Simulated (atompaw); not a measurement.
# Fermium: generating and testing a PAW (atompaw) potential

Task: generate the file, and judge it by its logarithmic derivatives, its ghosts and its cutoff.

Program: atompaw 4.2.0.5. Reference atom: LDA (PW92), scalar-relativistic, spherical and spin-unpolarised. All values are calculated.

## 1. Starting point

Typed settings, in words:

```json
{"element": "fermium (Fm, Z = 100)", "type": "PAW", "frozen core": "[Rn]", "valence charge": "14", "reference configuration": "5f12 6d0 7s1 7p0 (charge +1)", "partial waves": "7s (bound): rc 2.70 bohr; 7s channel at 0.9 Ry: rc 2.70 bohr; 7p (bound, empty): rc 3.00 bohr; 7p channel at 0.2 Ry: rc 3.00 bohr; 6d (bound, empty): rc 3.00 bohr; 6d channel at 0.1 Ry: rc 3.00 bohr; 5f (bound): rc 0.85 bohr; 5f channel at -0.3 Ry: rc 0.85 bohr", "local potential": "ultrasoft scheme with l = 4 at 0.5 Ry, radius 2.75 bohr", "core correction": "smooth core density matched at 1.55 bohr", "augmentation charge": "sinc compensation charge, radius 2.50 bohr; PAW radius 3.00 bohr; waves and projectors: custom rrkj gramschmidtortho"}
```

The outer shells as boxes (Hund's rule for the drawing; the calculation is spin-unpolarised):

```
[Rn] core
5f [↑↓][↑↓][↑↓][↑↓][↑↓][↑ ][↑ ]
6d [  ][  ][  ][  ][  ]
7s [↑ ]
7p [  ][  ][  ]
```

The nodes and maxima of the atom's own shells, from an earlier all-electron run, set the scale for the radii.

All-electron outer shells of the reference configuration (LDA (PW92), scalar-relativistic, ld1.x):

```tsv
shell	level (eV)	outermost node (bohr)	outermost maximum (bohr)
6s	-67.32	0.66	1.14
6p	-32.06	0.76	1.39
5f	-12.04	0.37	0.82
7s	-9.89	1.50	2.99
6d	-6.53	0.91	2.24
7p	-5.26	1.96	4.24
```

## 2. Generating the potential

Fm.input

```
Fm 100
LDA-PW scalarrelativistic loggrid 2001 logderivrange -3 5 201
7 7 6 5 0 0
7 0 1
7 1 0
6 2 0
5 3 12
0 0 0
c
c
c
c
c
c
v
c
c
c
c
c
v
c
c
c
v
c
v
3
3.00 2.50 2.75 1.55
y
0.9
n
y
0.2
n
y
0.1
n
y
-0.3
n
custom rrkj gramschmidtortho sinc
4 0.5 ultrasoft
2.70
2.70
3.00
3.00
3.00
3.00
0.85
0.85
PWSCFOUT
UPFDX 0.0125d0 UPFXMIN -7.d0 UPFZMESH 100.d0
END
```

Command:

```bash
$ atompaw < Fm.input > Fm.log
```

What the program wrote to the file Fm (summary file):

```text
 Completed calculations for Fm (AE)

 Exchange-correlation type: LDA, Perdew-Wang correlation

 Radial integration grid is logarithmic 
 r0 =   6.9762227E-05 h =   6.9762227E-03   n =      2001 rmax =   8.0000000E+01

 Scalar relativistic calculation

 AEatom converged in  40 iterations
   nz     = 100.00
   delta  =       3.631442478587E-15

 All Electron Orbital energies:         
  n  l      occupancy      energy
  1  0      2.0000000E+00 -1.0502711E+04
  2  0      2.0000000E+00 -2.0297911E+03
  3  0      2.0000000E+00 -5.2597804E+02
  4  0      2.0000000E+00 -1.4050513E+02
  5  0      2.0000000E+00 -3.2662475E+01
  6  0      2.0000000E+00 -4.9477074E+00
  7  0      1.0000000E+00 -7.2656762E-01
  2  1      6.0000000E+00 -1.6277020E+03
  3  1      6.0000000E+00 -4.1663876E+02
  4  1      6.0000000E+00 -1.0497094E+02
  5  1      6.0000000E+00 -2.1238091E+01
  6  1      6.0000000E+00 -2.3564984E+00
  7  1      0.0000000E+00 -3.8669519E-01
  3  2      1.0000000E+01 -3.3464352E+02
  4  2      1.0000000E+01 -7.3757450E+01
  5  2      1.0000000E+01 -1.0539757E+01
  6  2      0.0000000E+00 -4.7959981E-01
  4  3      1.4000000E+01 -4.2163739E+01
  5  3      1.2000000E+01 -8.8513453E-01

 Total energy
   Total                    :   -69433.24505770920950

 ---
 Completed calculations for Fm (SC)

 Exchange-correlation type: LDA, Perdew-Wang correlation

 Radial integration grid is logarithmic 
 r0 =   6.9762227E-05 h =   6.9762227E-03   n =      2001 rmax =   8.0000000E+01

 Scalar relativistic calculation

 SCatom converged in   4 iterations
   nz     = 100.00
   delta  =       9.159481587517E-16

 Valence Electron Orbital energies:         
  n  l      occupancy      energy
   7  0      1.0000000E+00 -7.2656762E-01
   7  1      0.0000000E+00 -3.8669519E-01
   6  2      0.0000000E+00 -4.7959981E-01
   5  3      1.2000000E+01 -8.8513452E-01

 Total energy
   Total                    :   -69433.24505760337343
   Valence                  :    -1167.52830094366254

 PAW parameters: 
       lmax =            3
         rc =    3.0137335682294881     
        irc =         1531
   rc_shape =    2.5137943501046216     
    rc_vloc =    2.7524367380487154     
    rc_core =    1.5533544931512917     
   Vloc: Non norm-conserving form with l= 4;e=   5.0000E-01
   Projector type: RRKJ pseudization + Gram-Schmidt ortho.
   Sinc^2 compensation charge shape zeroed at   2.5138E+00

 Number of basis functions     8
 No.   n  nodes  l      Energy         Cp coeff         Occ
  1    7    6    0   -0.7265676E+00  0.1000000E+01  0.1000000E+01
  2  999    7    0    0.9000000E+00  0.3214334E-01  0.0000000E+00
  3    7    5    1   -0.3866952E+00  0.1000000E+01  0.0000000E+00
  4  999    6    1    0.2000000E+00  0.4609731E-01  0.0000000E+00
  5    6    3    2   -0.4795998E+00  0.1000000E+01  0.0000000E+00
  6  999    4    2    0.1000000E+00  0.3654620E+01  0.0000000E+00
  7    5    1    3   -0.8851345E+00  0.1000000E+01  0.1200000E+02
  8  999    2    3   -0.3000000E+00  0.9755222E-03  0.0000000E+00

 Eigenvalues of overlap operator (in the basis of projectors):
    1        5.94990259E-02
    2        6.31901759E-02
    3        8.87695832E-01
    4        5.02815872E+00
    5        5.83107378E+00
    6        6.56759364E+00
    7        6.90994571E+01
    8        2.75767271E+03

 Orbital leakage outside PAW augmentation regions
   orb  is_core?  %out_of_sphere
   1 0    T           0.00
   2 0    T           0.00
   3 0    T           0.00
   4 0    T           0.00
   5 0    T           0.00
   6 0    T           0.10
   7 0    F          61.72
   2 1    T           0.00
   3 1    T           0.00
   4 1    T          -0.00
   5 1    T           0.00
   6 1    T           1.96
   7 1    F          89.84
   3 2    T           0.00
   4 2    T          -0.00
   5 2    T           0.00
   6 2    F          42.08
   4 3    T          -0.00
   5 3    F           1.03

 Summary of PAW energies
   Total valence energy     :  -1167.52830221019349
   Smooth energy            :    168.56463966932444
   One center               :  -1336.09294187951787
   Smooth kinetic           :    225.81735377723632
   Vloc energy              :    -22.40950798317949
   Smooth exch-corr         :    -38.59313815551073
   One-center xc            :  -1029.82459880102192
```

It took 11 s on 1 thread, shared host.

Partial waves on a coarse radial grid (AE all-electron, PS pseudo):

```
r (bohr)    5f AE   5f PS
   0.115  -0.3213  0.0053
   0.231  -0.5152  0.0722
   0.346  -0.1097  0.2718
   0.462   0.4071  0.5745
   0.577   0.7736  0.8432
   0.692   0.9636  0.9860
   0.808   1.0230  1.0238
   0.923   1.0026  1.0026
   1.038   0.9410  0.9410
   1.154   0.8606  0.8606
   1.269   0.7762  0.7762
   1.385   0.6937  0.6937
   1.500   0.6176  0.6176
   1.615   0.5486  0.5486
   1.731   0.4864  0.4864
   1.846   0.4318  0.4318
   1.962   0.3831  0.3831
   2.077   0.3406  0.3406
   2.192   0.3032  0.3032
   2.308   0.2699  0.2699
   2.423   0.2409  0.2409
   2.538   0.2152  0.2152
   2.654   0.1923  0.1923
   2.769   0.1723  0.1723
   2.885   0.1543  0.1543
   3.000   0.1385  0.1385
```

## 3. Logarithmic derivatives

Taken from the files of the generation run. The phase is arctan(r·u′/u) with u = r·R, unwrapped, with energies in Ry. A pole is an energy at which the radial function vanishes at the test radius. The pseudo phase is shifted by a multiple of π to meet the all-electron one at the reference energy. Levels narrower than the energy grid can be missing from the poles. Where the grid stepped over a known ghost or core level, its pole and its step of π were put in at the level's energy. The last column is the largest difference on the grid between −1 and +1 Ry.

| channel | radius (bohr) | reference (Ry) | poles AE | poles PS | window around the reference with phases within 0.05 rad (Ry) | largest difference near zero (rad) |
| --- | --- | --- | --- | --- | --- | --- |
| s | 3.01 | -0.73 | 1.30 | -1.19, 1.30 | -1.2 to 3.4 | 0.000 |
| p | 3.01 | -0.39 | -2.23, 3.17 | -2.10, 3.22 | above -2.0 | 0.001 |
| d | 3.01 | -0.48 | 0.36 | 0.36, 5.00 | below 2.2 | 0.000 |
| f | 3.01 | -0.89 | -0.84, 3.26 | -0.84, 0.12, 4.61 | below 0.0 | 3.098 |

Phases (rad) along the scan:

| E (Ry) | f AE | f PS | s AE | s PS |
| --- | --- | --- | --- | --- |
| -3.00 | 1.385 | 1.384 | 1.323 | 4.462 |
| -2.52 | 1.368 | 1.367 | 1.282 | 4.421 |
| -2.04 | 1.346 | 1.345 | 1.215 | 4.354 |
| -1.56 | 1.312 | 1.310 | 1.084 | 4.222 |
| -1.08 | 1.199 | 1.197 | 0.731 | 0.734 |
| -0.60 | -1.816 | -1.816 | -0.403 | -0.403 |
| -0.12 | -1.927 | -1.929 | -1.176 | -1.176 |
| 0.36 | -2.085 | -5.183 | -1.406 | -1.406 |
| 0.84 | -2.499 | -5.481 | -1.509 | -1.509 |
| 1.32 | -3.648 | -6.286 | -1.573 | -1.573 |
| 1.80 | -4.323 | -7.187 | -1.622 | -1.623 |
| 2.28 | -4.540 | -7.525 | -1.667 | -1.670 |
| 2.76 | -4.643 | -7.667 | -1.718 | -1.726 |
| 3.24 | -4.710 | -7.744 | -1.786 | -1.815 |
| 3.72 | -4.763 | -7.793 | -1.901 | -2.038 |
| 4.20 | -4.816 | -7.829 | -2.178 | -3.325 |
| 4.68 | -4.884 | -7.858 | -3.143 | -4.404 |

## 4. Cutoff and ghost test in a Bessel basis

A separate test, outside the generator: the pseudo-atom's Hamiltonian at the reference potential is diagonalised in spherical Bessel functions j_l(qr) that vanish at 20 bohr, with q² up to the cutoff.

All-electron valence levels (Ry): 7s -0.7266, 7p -0.3867, 6d -0.4796, 5f -0.8851. The lowest levels of each channel (Ry) by cutoff; the last column sums, over occupied levels, occupation times the distance from the level at 400 Ry. A positive value at high cutoff is not a bound level.

```csv
cutoff (Ry),s #1,s #2,p #1,p #2,d #1,f #1,Σ f·Δε (mRy)
8,-0.9496,-0.7262,-2.1785,-0.3866,-0.4744,-0.0686,9798.3
25,-1.1864,-0.7266,-2.2082,-0.3867,-0.4796,-0.3845,6008.0
50,-1.1865,-0.7266,-2.2082,-0.3867,-0.4796,-0.6717,2560.7
100,-1.1865,-0.7266,-2.2082,-0.3867,-0.4796,-0.7460,1669.8
180,-1.1865,-0.7266,-2.2082,-0.3867,-0.4796,-0.8819,38.3
260,-1.1865,-0.7266,-2.2082,-0.3867,-0.4796,-0.8844,9.1
400,-1.1865,-0.7266,-2.2082,-0.3867,-0.4796,-0.8851,0.0
```

The sum stays within 10 mRy from 260 Ry and within 1 mRy only somewhere over 300 Ry. The sum leaves out empty levels, which can need more. Ghost test: ghost states, bound below the all-electron valence or empty levels of the same l: p at -30.0 eV, s at -16.1 eV.

## 5. Results

| quantity | value |
| --- | --- |
| cutoffs for 10 and 1 mRy, occupied levels | 260 Ry and over 300 Ry |
| bound ghosts | p at -30.04 eV, s at -16.14 eV |
| largest phase difference near zero energy, channels read | 3.098 rad |
| lowest eigenvalue of the overlap (Bessel basis) | 0.646 (s) |
| share of valence orbitals outside the PAW sphere | 7s 62 %, 7p 90 %, 6d 42 %, 5f 1 % |
| UPF file | written |

In words: The potential is very hard: the looser tolerance needs 260 Ry. The tighter tolerance needs over 300 Ry, and converged work needs a cutoff nearer that. The slowest occupied level is 5f: taken alone it needs 260 Ry to come within 1 mRy, against 6 Ry or less for 7s. Of the channels read, f scatters worst near zero energy, by up to 3.10 rad. A step near π is an extra or missing state, not a misfit of shape. The pseudo curves have poles with no partner nearby in the atom's: s at -1.19 Ry, f at 0.12 Ry. At positive energy that is a spurious or a displaced resonance.
